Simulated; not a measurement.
# BeTe (F-43m): how far a G0W0 gap depends on its settings, part 2 of 2

unnamed code, plane waves. Earlier steps stand in the parts before.

## (4) From HSE06, 60 empty bands, 80 eV

input.yaml reads:

```yaml
crystal:
  lattice:
    - [0.0, 2.8286236224, 2.8286236224]
    - [2.8286236224, 0.0, 2.8286236224]
    - [2.8286236224, 2.8286236224, 0.0]
  atoms:
    - { symbol: Be, position: [0.0, 0.0, 0.0] }
    - { symbol: Te, position: [0.25, 0.25, 0.25] }
kpoints:
  mp_grid: { grid: [4, 4, 4] }
hamiltonian:
  xc: hse06
scf:
  occupations: { method: fixed }
gw:
  n_empty_bands: 60
  ecut_chi: 80
  qp_bands: [v1, c1]
  qp_kpoints: band_edges
  screening: { model: contour_deformation }
```

On the command line:

```
$ dft run input.yaml --threads 4 --pin off --max-ram 3686MiB --backend cpu --events-out ev --progress --plain --runs-dir out
```

Standard output:

```text
Warning: RAYON_NUM_THREADS=4 ignored (pool sized by the plan → 4); use --threads N
Engine: dft, aarch64-unknown-linux-gnu
Pseudopotentials: kind: paw
Pseudopotential: Be, paw, valence charge 2, recommended cutoff 420 eV (normal), Be.paw
Pseudopotential: Te, paw, valence charge 16, recommended cutoff 420 eV (normal), Te.paw
Functional definition: HSE06
  parameter a = 0.25
  parameter omega = 0.11/bohr
  exchange = pbe_x - a*pbe_x_sr(omega) + a*exact_x_sr(omega)
  correlation = pbe_c
davidson cushion auto → on  (no smearing: the cushion is to keep the highest requested band from converging to the state above it; pin scf.eigensolver.cushion to override)
Crystal: 2 atoms, lattice volume = 45.264 Å³
Basis set: ecut = 420 eV, 893 PW (Γ)
Bands: 13, of which v1, the nominal top of the filled ones, is band 9 counted from 1 (8 counted from 0)
Symmetry: 24 space group operations
Space group: F-43m (ITA 216), of the structure as read, at distance tolerance 3.6e-5 Å
k-points: 8 of 64 (time reversal used)
Non-local potential: Be, projectors of the file, l = 0: 2, l = 1: 2, l = 2: 1
Non-local potential: Te, projectors of the file, l = 0: 2, l = 1: 2, l = 2: 2, l = 3: 2
PAW form: soft (Blöchl's): semilocal exchange-correlation on the pseudo side does not see the compensation charge
PAW frozen core: Be, regenerated for the run's functional, and the local potential with it (the file was generated under x = pbe(κ = 0.804, μ = 0.2195149727645171), c = pbe(β = 0.06672455060314922))
PAW frozen core: Te, regenerated for the run's functional, and the local potential with it (the file was generated under x = pbe(κ = 0.804, μ = 0.2195149727645171), c = pbe(β = 0.06672455060314922))
PAW one-centre angular grid: Be, 110 points (default); XC on 64 Gauss nodes
PAW one-centre angular grid: Te, 590 points (default); XC on 64 Gauss nodes
Initial density: superposition of atomic densities (neutral atoms: chi_scale 0, normalization atom), corrected by the library's trained network
Initial wavefunctions: pseudopotential atomic-orbital guess
Functional: x = pbe(κ = 0.804, μ = 0.2195149727645171), c = pbe(β = 0.06672455060314922), warm-up for x = pbe(κ = 0.804, μ = 0.2195149727645171) + 0.25 (exact − pbe) at short range (hse, ω = 0.20786987370883472 Å⁻¹), c = pbe(β = 0.06672455060314922); HSE06 as pw.x's `hse` composes it (authors' and Libxc's form: `xc: wpbeh`)
SCF iter   1: F=—  HF=-7073.368089 eV  |F-HF|=—  |Δ(HF+E_count)|=         —  Δρ=1.14e-3  dr2=9.58e-4  ethr=1.77e-3  ⟨swp⟩=7.9  Hψ=521  notcnv=0
preconditioner: auto → none  [insulator: Δε(μ)=2.021 eV  Ē_g=10.173 eV  n_scr=14 (ndim 8)  ℏωp=15.6 eV  f_vac=0.010]
iter 2 solved again at ethr=4.62e-7 eV; its pass at ethr=5.32e-6 eV (dr2=8.31e-5 eV) is discarded
SCF iter   2: F=-7073.368168 eV  HF=-7073.368139 eV  |F-HF|=2.94e-5  |Δ(HF+E_count)|=   5.02e-5  Δρ=4.32e-4  dr2=8.36e-5  ethr=4.62e-7  ⟨swp⟩=2.0  Hψ=608  notcnv=0
SCF 1 stopped early in 2 iterations: F = -7073.368168 eV  dr2 = 8.36e-5
Initial density: handed on by an earlier stage of this run
Initial wavefunctions: those handed on with the density
Functional: x = pbe(κ = 0.804, μ = 0.2195149727645171) + 0.25 (exact − pbe) at short range (hse, ω = 0.20786987370883472 Å⁻¹), c = pbe(β = 0.06672455060314922); HSE06 as pw.x's `hse` composes it (authors' and Libxc's form: `xc: wpbeh`)
Exchange kernel: α = 0.2500, screened, ω = 0.2079 Å⁻¹, Wigner–Seitz truncation, v(0) = 1026.9027 eV·Å³, q-mesh 4×4×4, nearest image of the exchange supercell L = 16.00 Å, pair-density grid 15×15×15, without the augmentation charges, whose exchange is taken in its separable form by FFT convolution over the k-point mesh (sized by the pseudopotential files, 24×24×24 at the most), smooth part of the exact exchange by density-matrix convolution
Frozen-core exchange: fock
SCF iter   1: F=—  HF=-7078.113150 eV  |F-HF|=—  |Δ(HF+E_count)|=         —  Δρ=3.28e-3  dr2=5.25e-3  ethr=4.64e-6  ⟨swp⟩=7.0  Hψ=524  notcnv=0
preconditioner: auto → none  [insulator: Δε(μ)=2.692 eV  Ē_g=11.553 eV  n_scr=14 (ndim 8)  ℏωp=15.6 eV  f_vac=0.012]
SCF iter   2: F=—  HF=-7078.111467 eV  |F-HF|=—  |Δ(HF+E_count)|=   1.68e-3  Δρ=1.39e-3  dr2=5.62e-4  ethr=4.64e-6  ⟨swp⟩=3.2  Hψ=308  notcnv=0
SCF iter   3: F=—  HF=-7078.113525 eV  |F-HF|=—  |Δ(HF+E_count)|=   2.06e-3  Δρ=7.88e-4  dr2=1.49e-4  ethr=2.22e-6  ⟨swp⟩=3.8  Hψ=311  notcnv=0
SCF iter   4: F=—  HF=-7078.113499 eV  |F-HF|=—  |Δ(HF+E_count)|=   2.63e-5  Δρ=2.41e-4  dr2=1.60e-5  ethr=8.03e-7  ⟨swp⟩=3.0  Hψ=258  notcnv=0
SCF iter   5: F=-7078.113499 eV  HF=-7078.113499 eV  |F-HF|=5.65e-8  |Δ(HF+E_count)|=   2.32e-7  Δρ=2.16e-5  dr2=1.91e-6  ethr=6.57e-8  ⟨swp⟩=3.0  Hψ=287  notcnv=0
SCF 2 stopped early in 5 iterations: F = -7078.113499 eV  dr2 = 1.91e-6
hybrid outer 1: dexx = +2.399e-3 eV, tail = 4.91e-5 eV
Exchange kernel: α = 0.2500, screened, ω = 0.2079 Å⁻¹, Wigner–Seitz truncation, v(0) = 1026.9027 eV·Å³, q-mesh 4×4×4, nearest image of the exchange supercell L = 16.00 Å, pair-density grid 15×15×15, without the augmentation charges, whose exchange is taken in its separable form by FFT convolution over the k-point mesh (sized by the pseudopotential files, 24×24×24 at the most), smooth part of the exact exchange by density-matrix convolution
Frozen-core exchange: fock
SCF iter   1: F=—  HF=-7078.113631 eV  |F-HF|=—  |Δ(HF+E_count)|=         —  Δρ=4.41e-5  dr2=1.54e-6  ethr=1.36e-6  ⟨swp⟩=2.0  Hψ=240  notcnv=0
preconditioner: auto → none  [insulator: Δε(μ)=2.709 eV  Ē_g=11.545 eV  n_scr=14 (ndim 8)  ℏωp=15.6 eV  f_vac=0.014]
iter 2 solved again at ethr=4.70e-10 eV; its pass at ethr=7.26e-9 eV (dr2=8.46e-8 eV) is discarded
SCF iter   2: F=—  HF=-7078.113631 eV  |F-HF|=—  |Δ(HF+E_count)|=   8.64e-8  Δρ=2.00e-5  dr2=1.38e-7  ethr=4.70e-10  ⟨swp⟩=2.1  Hψ=595  notcnv=0
SCF iter   3: F=-7078.113632 eV  HF=-7078.113632 eV  |F-HF|=3.69e-8  |Δ(HF+E_count)|=   4.59e-7  Δρ=1.57e-5  dr2=7.34e-8  ethr=4.69e-10  ⟨swp⟩=3.6  Hψ=304  notcnv=0
SCF 3 converged in 3 iterations: F = -7078.113632 eV  dr2 = 7.34e-8
hybrid outer 2: dexx = +5.982e-7 eV, tail = 1.71e-7 eV, Δε = 2.72e-3 eV (about 3.48e-4 eV left of the loop's levels)
NSCF: frozen V_eff on 8 k-points
Exchange-term sweep: 0 of 8 (spin, k) points
Exchange-term sweep: 1 of 8 (spin, k) points
Exchange-term sweep: 2 of 8 (spin, k) points
Exchange-term sweep: 3 of 8 (spin, k) points
Exchange-term sweep: 4 of 8 (spin, k) points
Exchange-term sweep: 5 of 8 (spin, k) points
Exchange-term sweep: 6 of 8 (spin, k) points
Exchange-term sweep: 7 of 8 (spin, k) points
Exchange-term sweep: 8 of 8 (spin, k) points
G₀W₀ screening: q 1/8
G₀W₀ screening: q 2/8 (q-point 5)
G₀W₀ screening: q 3/8 (q-point 6)
G₀W₀ screening: q 4/8 (q-point 2)
G₀W₀ screening: q 5/8 (q-point 4)
G₀W₀ screening: q 6/8 (q-point 8)
G₀W₀ screening: q 7/8 (q-point 3)
G₀W₀ screening: q 8/8 (q-point 7)
G₀W₀ self-energy: k 1/5
G₀W₀ self-energy: k 2/5
G₀W₀ self-energy: k 3/5
G₀W₀ self-energy: k 4/5
G₀W₀ self-energy: k 5/5
NSCF: frozen V_eff on 1 k-points
hybrid SCF converged: 2 outer / 8 inner (+2 warm-up), last move |dexx| = 5.98e-7 eV, tail = 1.71e-7 eV
Stability not checked: this state was not tested for a lower state beside it, because the functional holds exact exchange (a hybrid, or Hartree-Fock), whose exchange loop this test does not read (fock_operator; see scf.lower_state_search)
Free energy (F): -7078.113632 eV
Frozen-core exchange: fock
Harris-Foulkes:  -7078.113632 eV  (|F-HF|=3.69e-8)
Internal energy: -7078.113632 eV  (E = F + TS)
E sigma→0 (E₀):  -7078.113632 eV
Fermi energy:    6.782437 eV
--- Per-component energies (eV) ---
  E_band       = -304.822646
  E_kinetic    = 199.485482
  E_local      = -1379.931631  (includes V_loc(G=0)·N_el)
  E_nonlocal   = -306.738527
  E_hartree    = 862.699916
  E_xc         = -116.000019
  E_vxc        = -100.328591  (∫ρ·V_xc dr)
  E_exx        = -47.948197  (= α·E_x^exact, valence–valence)
  E_paw        = -4707.065485  (= ΣΔE_a)
  E_vpaw       = -346.809954  (= ΣTr[D̂ρ^β])
  E_aug_tail   = -0.000184  (compensation charges beyond the density's cutoff)
  E_ewald      = -1582.425711
  E_core_change = -0.189276  (= ΣΔE_core)
  E_smearing   = -0.000000  (= −TS)
  E_closure    = -0.000000  (closes the sum)
  Σ components = -7078.113632   (vs F -7078.113632, Δ=0.00e0)
--- Band table (eV; the first three rows and the last of 8) ---
  k-point 0: bands = ["-31.7033", "-31.7033", "-31.7033", "-31.6876", "-31.6876", "-6.5933", "6.7824", "6.7824", "6.7824", "11.2723", "11.2723"]
  k-point 1: bands = ["-31.7021", "-31.7016", "-31.7016", "-31.6873", "-31.6873", "-5.9800", "3.2483", "6.0829", "6.0829", "10.9328", "12.1859"]
  k-point 2: bands = ["-31.7010", "-31.7003", "-31.7003", "-31.6866", "-31.6866", "-5.1009", "0.7889", "5.5863", "5.5863", "10.6666", "12.2766"]
  k-point 7: bands = ["-31.7010", "-31.6999", "-31.6963", "-31.6882", "-31.6859", "-4.5141", "1.7845", "2.8618", "3.4051", "12.8724", "13.2730"]
  guard bands above this table: 2 of the run's 13 bands. The solve was not asked for them (output.publish_guard_bands: true or output.eigenvalues: true publishes all)
--- G₀W₀: contour deformation, 6 samples at zero and on the imaginary axis and 2 off it, 64 q-points, 60 empty bands' worth ---
  eigenvalues of the whole cell's RPA ε∞ on this k-mesh (on a slab, of 1 + 4πα/V) = 7.1043, 7.1043, 7.1043; static W/v taken at q = 0 is 0.140759
  bands read: the sum over 69 bands ends inside a degenerate multiplet in 2 slots, whose members it reads at an even weight; the widest, k=0: bands 68 to 70 (counted from 1) at 2/3 each
  gw.qp_kpoints: band_edges: 5 of 8 stored k-points solved, in 1 pass; an edge of the gap read off the rows below is read off those points alone
    valence top: of the k-points left out ik 5 came nearest to being solved in a further pass, in band 9 (counted from 1, as in the quasiparticle table): it holds the edge there only if its correction is more favourable than any solved in that band by at least 1.266 eV; those differ by 0.062 eV
    conduction bottom: of the k-points left out ik 4 came nearest to being solved in a further pass, in band 10 (counted from 1, as in the quasiparticle table): it holds the edge there only if its correction is more favourable than any solved in that band by at least 1.039 eV; those differ by 0.173 eV
    ik  band        ε_KS         Σx   Σc(E_QP)       V_xc       Z   E_QP_lin       E_QP  E_QP is
     0     9      6.7824   -16.2732     1.3767   -14.7719  0.8121     6.6578     6.6580  root
     0    10     11.2723    -6.0448    -3.8807   -10.2010  0.8048    11.5484    11.5477  root
     1     9      6.0829   -15.8668     1.4918   -14.2320  0.8075     5.9398     5.9400  root
     1    10     10.9328    -6.9921    -3.9070   -11.1617  0.8086    11.1961    11.1954  root
     2     9      5.5863   -15.8203     1.6397   -14.0263  0.8036     5.4318     5.4320  root
     2    10     10.6666    -7.2900    -3.8498   -11.3955  0.8098    10.9228    10.9223  root
     3     9      5.0184   -15.4244     1.7220   -13.5295  0.8001     4.8452     4.8455  root
     3    10     10.1658    -5.8559    -3.6602    -9.7009  0.8133    10.3509    10.3505  root
     6     9      3.9654   -15.4265     2.0526   -13.1876  0.7897     3.7788     3.7791  root
     6    10      9.4912    -5.2810    -3.5853    -8.9688  0.8222     9.5937     9.5936  root
```

Run time: 13 s. Hardware: 4 threads of Arm Neoverse V1, shared host; peak memory 0.66 GiB.

With 60 empty bands and 80 eV for the screening, the 4×4×4 mesh shows 2.71 eV for HSE06 and 2.94 eV for the quasiparticles (+0.23 eV). The renormalisation factors Z of the two edge bands lie between 0.79 and 0.82.

## (5) From LDA, 90 empty bands, 60 eV

input.yaml: that of step 4 with these lines changed.

```diff
@@ -11,3 +11,3 @@
 hamiltonian:
-  xc: hse06
+  xc: lda
 scf:
@@ -15,4 +15,4 @@
 gw:
-  n_empty_bands: 60
-  ecut_chi: 80
+  n_empty_bands: 90
+  ecut_chi: 60
   qp_bands: [v1, c1]
```

On the command line:

```
$ dft run input.yaml --threads 4 --pin off --max-ram 3686MiB --backend cpu --events-out ev --progress --plain --runs-dir out
```

Standard output:

```text
Warning: RAYON_NUM_THREADS=4 ignored (pool sized by the plan → 4); use --threads N
[... 4 set-up lines as earlier in the session ...]
Functional definition: SPW92
  exchange = slater_x
  correlation = pw_c
Crystal: 2 atoms, lattice volume = 45.264 Å³
Basis set: ecut = 420 eV, 893 PW (Γ)
Bands: 13, of which v1, the nominal top of the filled ones, is band 9 counted from 1 (8 counted from 0)
[... 2 set-up lines as earlier in the session ...]
k-points: 8 of 64 (time reversal used)
[... 9 set-up lines as earlier in the session ...]
Functional: x = slater, c = lda
SCF iter   1: F=—  HF=-6916.053294 eV  |F-HF|=—  |Δ(HF+E_count)|=         —  Δρ=5.31e-3  dr2=1.25e-2  ethr=1.77e-3  ⟨swp⟩=4.9  Hψ=572  notcnv=0  defer=11
preconditioner: auto → none  [insulator: Δε(μ)=1.952 eV  Ē_g=10.156 eV  n_scr=14 (ndim 8)  ℏωp=15.6 eV  f_vac=0.010  ε∞_Penn≈3.4]
SCF iter   2: F=—  HF=-6916.049156 eV  |F-HF|=—  |Δ(HF+E_count)|=   4.14e-3  Δρ=1.81e-3  dr2=6.56e-4  ethr=6.94e-5  ⟨swp⟩=2.5  Hψ=198  notcnv=0  defer=15
SCF iter   3: F=—  HF=-6916.048773 eV  |F-HF|=—  |Δ(HF+E_count)|=   3.83e-4  Δρ=7.21e-4  dr2=1.10e-4  ethr=3.65e-6  ⟨swp⟩=2.0  Hψ=196  notcnv=0  defer=12
SCF iter   4: F=—  HF=-6916.048744 eV  |F-HF|=—  |Δ(HF+E_count)|=   2.86e-5  Δρ=1.01e-4  dr2=2.67e-6  ethr=6.11e-7  ⟨swp⟩=2.8  Hψ=182  notcnv=0  defer=11
iter 5 did not close the SCF: its close was put off for the readings that it lacked (scf_convergence_deferred on its scf_iter line)
SCF iter   5: F=-6916.048744 eV  HF=-6916.048744 eV  |F-HF|=2.36e-8  |Δ(HF+E_count)|=   6.17e-8  Δρ=1.34e-5  dr2=7.25e-8  ethr=1.48e-8  ⟨swp⟩=2.0  Hψ=176  notcnv=0  defer=5
SCF iter   6: F=-6916.048744 eV  HF=-6916.048744 eV  |F-HF|=1.82e-11  |Δ(HF+E_count)|=   5.71e-9  Δρ=7.18e-7  dr2=1.42e-10  ethr=4.03e-10  ⟨swp⟩=3.2  Hψ=440  notcnv=0
SCF 1 converged in 6 iterations: F = -6916.048744 eV  dr2 = 1.42e-10
NSCF: frozen V_eff on 8 k-points
G₀W₀ screening: q 1/8
G₀W₀ screening: q 2/8 (q-point 5)
G₀W₀ screening: q 3/8 (q-point 6)
G₀W₀ screening: q 4/8 (q-point 2)
G₀W₀ screening: q 5/8 (q-point 4)
G₀W₀ screening: q 6/8 (q-point 8)
G₀W₀ screening: q 7/8 (q-point 3)
G₀W₀ screening: q 8/8 (q-point 7)
G₀W₀ self-energy: k 1/5
G₀W₀ self-energy: k 2/5
G₀W₀ self-energy: k 3/5
G₀W₀ self-energy: k 4/5
G₀W₀ self-energy: k 5/5
NSCF: frozen V_eff on 1 k-points
SCF converged after 6 iterations
Free energy (F): -6916.048744 eV
Harris-Foulkes:  -6916.048744 eV  (|F-HF|=1.82e-11)
Internal energy: -6916.048744 eV  (E = F + TS)
E sigma→0 (E₀):  -6916.048744 eV
Fermi energy:    6.989022 eV
--- Per-component energies (eV) ---
  E_band       = -273.646981
  E_kinetic    = 201.116707
  E_local      = -1389.580805  (includes V_loc(G=0)·N_el)
  E_nonlocal   = -299.528127
  E_hartree    = 862.466600
  E_xc         = -142.759207
  E_vxc        = -124.906658  (∫ρ·V_xc dr)
  E_paw        = -4566.046959  (= ΣΔE_a)
  E_vpaw       = -385.680983  (= ΣTr[D̂ρ^β])
  E_aug_tail   = -0.000189  (compensation charges beyond the density's cutoff)
  E_ewald      = -1582.425711
  E_core_change = 0.708948  (= ΣΔE_core)
  E_smearing   = -0.000000  (= −TS)
  E_closure    = 0.000000  (closes the sum)
  Σ components = -6916.048744   (vs F -6916.048744, Δ=0.00e0)
--- Band table (eV; the first three rows and the last of 8) ---
  k-point 0: bands = ["-29.0831", "-29.0831", "-29.0831", "-29.0695", "-29.0695", "-5.2710", "6.9890", "6.9890", "6.9890", "10.5730", "10.6022", "10.6022", "10.6022"]
  k-point 1: bands = ["-29.0822", "-29.0817", "-29.0817", "-29.0693", "-29.0693", "-4.7346", "3.7116", "6.3328", "6.3328", "10.2253", "11.4601", "11.4601", "13.8474"]
  k-point 2: bands = ["-29.0812", "-29.0805", "-29.0805", "-29.0687", "-29.0687", "-3.9817", "1.5453", "5.8842", "5.8842", "9.9952", "11.5743", "11.5743", "14.6406"]
  k-point 7: bands = ["-29.0810", "-29.0804", "-29.0769", "-29.0702", "-29.0681", "-3.4850", "2.5238", "3.3516", "3.8345", "12.1836", "12.4398", "12.5035", "13.1487"]
--- G₀W₀: contour deformation, 6 samples at zero and on the imaginary axis and 2 off it, 64 q-points, 90 empty bands' worth ---
  eigenvalues of the whole cell's RPA ε∞ on this k-mesh (on a slab, of 1 + 4πα/V) = 9.2542, 9.2542, 9.2542; static W/v taken at q = 0 is 0.108059
  gw.qp_kpoints: band_edges: 5 of 8 stored k-points solved, in 1 pass; an edge of the gap read off the rows below is read off those points alone
    valence top: of the k-points left out ik 5 came nearest to being solved in a further pass, in band 9 (counted from 1, as in the quasiparticle table): it holds the edge there only if its correction is more favourable than any solved in that band by at least 1.178 eV; those differ by 0.220 eV
    conduction bottom: of the k-points left out ik 4 came nearest to being solved in a further pass, in band 10 (counted from 1, as in the quasiparticle table): it holds the edge there only if its correction is more favourable than any solved in that band by at least 1.023 eV; those differ by 0.432 eV
    ik  band        ε_KS         Σx   Σc(E_QP)       V_xc       Z   E_QP_lin       E_QP  E_QP is
     0     9      6.9890   -16.3140     1.3639   -14.6965  0.7920     6.7349     6.7354  root
     0    10     10.5730    -8.2722    -4.4908   -13.5741  0.7864    11.3927    11.3841  root
     1     9      6.3328   -15.8417     1.4888   -14.0458  0.7864     6.0247     6.0256  root
     1    10     10.2253    -7.0972    -4.2302   -11.9217  0.7860    10.8238    10.8196  root
     2     9      5.8842   -15.8055     1.6625   -13.7909  0.7820     5.5307     5.5320  root
     2    10      9.9952    -7.3916    -4.1567   -12.1059  0.7872    10.5563    10.5527  root
     3     9      5.3462   -15.3793     1.7570   -13.2276  0.7776     4.9497     4.9515  root
     3    10      9.5720    -5.9146    -3.9670   -10.3252  0.7912    10.0177    10.0157  root
     6     9      4.3977   -15.4027     2.1440   -12.7852  0.7658     3.9208     3.9242  root
     6    10      8.8891    -5.3828    -3.8567    -9.6184  0.8018     9.2693     9.2680  root
```

It took 3.4 s on 4 threads of Arm Neoverse V1, shared host; peak memory 0.39 GiB.

With 90 empty bands and 60 eV for the screening, the 4×4×4 mesh shows 1.90 eV for LDA and 2.53 eV for the quasiparticles (+0.63 eV). The renormalisation factors Z of the two edge bands lie between 0.77 and 0.80.

## (6) All runs side by side

The summary covers parts 1 to 2.

| start | potentials | frequencies | empty bands | cutoff (eV) | mesh | Kohn-Sham gap (eV) | G0W0 gap (eV) |
| --- | --- | --- | --- | --- | --- | --- | --- |
| PBE | PAW | full | 30 | 40 | 4×4×4 | 2.01 | 2.42 |
| HSE06 | PAW | full | 60 | 80 | 4×4×4 | 2.71 | 2.94 |
| LDA | PAW | full | 90 | 60 | 4×4×4 | 1.90 | 2.53 |

Gaps are those on each run's own mesh. Runs that failed or were set aside have no row.

Over the runs in the table the G0W0 gap on the mesh spans 2.42 to 2.94 eV, and the shift from the starting levels +0.23 to +0.63 eV; where more than one setting differs between two runs, no single one explains their difference. G0W0 here is at a finite number of bands, screening cutoff and k mesh, not at the basis limit. Spin-orbit coupling is left out.
